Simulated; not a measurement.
# Molecular dynamics of Cu$_{3}$As$_{4}$O$_{14}$, charge -1

input.yaml

```yaml
crystal:
  lattice:
    - [1.850011, 4.162677, 4.616233]
    - [1.850011, -4.162677, 4.616233]
    - [7.27217, 0.0, 0.0]
  atoms:
    - { symbol: Cu, position: [0.43393841, 0.07588207, 0.2390014] }
    - { symbol: Cu, position: [0.08704138, 0.43698729, 0.24203458] }
    - { symbol: As, position: [0.08542709, 0.02892318, 0.72210713] }
    - { symbol: As, position: [0.45230337, 0.4819646, 0.74315021] }
    - { symbol: O, position: [0.32970998, 0.98919706, 0.56550786] }
    - { symbol: O, position: [0.39462812, 0.2828743, 0.91830842] }
    - { symbol: O, position: [0.26450226, 0.64113606, 0.6381408] }
    - { symbol: O, position: [1.00629311, 0.30353935, 0.70088009] }
    - { symbol: O, position: [0.04656824, -0.09841482, 0.00277695] }
    - { symbol: O, position: [0.40718135, 0.36163436, 0.270308] }
    - { symbol: O, position: [0.09613093, 0.0843988, 0.3210266] }
    - { symbol: Cu, position: [0.95325419, 0.6376665, 0.69448007] }
    - { symbol: As, position: [0.59179946, 0.5197871, 0.29219564] }
    - { symbol: As, position: [0.92373249, 0.94861562, 0.23277528] }
    - { symbol: O, position: [0.83540455, 0.53733997, 0.13470524] }
    - { symbol: O, position: [-0.09414292, 0.69298452, 0.36673517] }
    - { symbol: O, position: [0.72822231, 0.15026882, 0.16522019] }
    - { symbol: O, position: [0.44195923, 0.76690662, 0.22772576] }
    - { symbol: O, position: [0.61550856, 0.37877783, 0.52612921] }
    - { symbol: O, position: [0.88742178, 0.93180955, 0.70411074] }
    - { symbol: O, position: [0.64356245, 0.63692406, 0.75828413] }
total_charge: -1
basis:
  ecutwfc: 420.0
kpoints:
  mp_grid: { grid: [2, 2, 1] }
hamiltonian:
  xc: pbe
  dispersion: d3bj
scf:
  occupations: { method: fermi_dirac, width: 0.05 }
  lower_state_search: "off"
md:
  timestep: 1
  n_steps: 170
  ensemble: nvt_nose_hoover
  temperature: 1950.0
  initial_velocities: maxwell_boltzmann
  seed: 4398
  nose_hoover: { tau: 200.0, chain_length: 1 }
```

Launched with:

```bash
$ dft run input.yaml --threads 1 --pin off --max-ram 3072MiB --backend cpu --events-out ev --progress --plain --runs-dir out
```

It goes on from the last frame of an earlier run, with new velocities.

Output, in part (step lines):

```
md step     0: t =     0.00 fs  T =  1950.0 K  F+E_penalty+E_count = -47220.16053730 eV  E_kin = 5.041140 eV  conserved = -47215.11939734 eV  (18 SCF iters)
md step     1: t =     1.00 fs  T =  1915.0 K  F+E_penalty+E_count = -47220.06895709 eV  E_kin = 4.950563 eV  conserved = -47215.11839510 eV  (13 SCF iters)
md step     2: t =     2.00 fs  T =  1886.0 K  F+E_penalty+E_count = -47219.99347271 eV  E_kin = 4.875780 eV  conserved = -47215.11769807 eV  (13 SCF iters)
md step     3: t =     3.00 fs  T =  1867.6 K  F+E_penalty+E_count = -47219.94556818 eV  E_kin = 4.828075 eV  conserved = -47215.11751157 eV  (13 SCF iters)
md step     4: t =     4.00 fs  T =  1861.0 K  F+E_penalty+E_count = -47219.92878010 eV  E_kin = 4.810953 eV  conserved = -47215.11786812 eV  (13 SCF iters)
md step     5: t =     5.00 fs  T =  1864.3 K  F+E_penalty+E_count = -47219.93817820 eV  E_kin = 4.819632 eV  conserved = -47215.11862018 eV  (7 SCF iters)
md step     6: t =     6.00 fs  T =  1873.4 K  F+E_penalty+E_count = -47219.96250174 eV  E_kin = 4.843099 eV  conserved = -47215.11952078 eV  (6 SCF iters)
md step     7: t =     7.00 fs  T =  1882.9 K  F+E_penalty+E_count = -47219.98782599 eV  E_kin = 4.867663 eV  conserved = -47215.12033478 eV  (5 SCF iters)
[... lines left out ...]
md step   170: t =   170.00 fs  T =   978.3 K  F+E_penalty+E_count = -47217.18651391 eV  E_kin = 2.529229 eV  conserved = -47215.11513332 eV  (16 SCF iters)
```

The steps, from the saved trajectory:

```csv
time (fs),T (K),potential energy less start (eV),conserved less start (meV/atom)
0.0,1950,0.000,0.00
5.0,1864,0.222,0.04
10.0,1871,0.204,-0.09
15.0,1653,0.768,0.00
20.0,1412,1.394,0.09
25.0,1374,1.495,0.08
30.0,1489,1.201,0.05
35.0,1616,0.878,-0.03
40.0,1590,0.951,0.01
45.0,1527,1.120,0.02
50.0,1543,1.087,0.03
55.0,1595,0.960,-0.04
60.0,1518,1.173,0.04
65.0,1448,1.365,0.04
70.0,1419,1.452,0.09
75.0,1506,1.237,0.03
80.0,1604,1.000,0.05
85.0,1769,0.592,0.04
90.0,1957,0.122,-0.07
95.0,1912,0.261,0.01
100.0,1835,0.481,0.10
105.0,1942,0.224,0.03
110.0,2041,-0.011,0.00
115.0,2018,0.072,0.03
120.0,1951,0.265,0.09
125.0,1987,0.193,0.05
130.0,2063,0.016,0.01
135.0,2058,0.050,0.04
140.0,2036,0.128,0.04
145.0,1966,0.328,-0.08
150.0,1737,0.943,0.17
155.0,1843,0.684,-0.04
160.0,1832,0.728,-0.10
165.0,1406,1.853,0.06
170.0,978,2.974,0.20
```

The run went to its last step. The conserved energy stayed within 0.2 meV per atom of its start (net change 0.2 meV per atom), so the integration is sound. A run of 0.17 ps of so small a system gives no equilibrium averages. Limits of this set-up: coarse k mesh, charged cell in a uniform background, uncorrected.

Mean squared displacements from the first frame to the last, about the centre of mass: Cu 0.47 Å², As 0.28 Å², O 0.50 Å².

Last frame:

```xyz
21
Lattice="1.8500 4.1627 4.6162 1.8500 -4.1627 4.6162 7.2722 0.0000 0.0000" Properties=species:S:1:pos:R:3
Cu 2.524 1.650 2.582
Cu 3.147 -1.903 2.075
As 5.219 0.515 0.736
As 7.300 0.150 4.171
O 6.654 -2.430 6.515
O 7.913 1.062 3.022
O 7.443 -1.560 3.533
O 7.135 2.933 6.790
O -0.245 0.607 0.608
O 2.870 -0.129 3.677
O 2.468 -0.476 0.506
Cu 8.604 1.531 6.716
As 3.865 -0.365 5.080
As 4.775 0.062 8.931
O 3.818 0.655 6.489
O 3.881 -2.692 3.329
O 2.169 2.686 4.230
O 4.392 -1.787 5.632
O 5.631 0.608 4.373
O 8.498 0.150 8.265
O 7.898 0.161 5.784
```

The run took 16 min on 1 thread of Arm Neoverse V2, with other jobs on the host, peak memory 0.7 GiB.
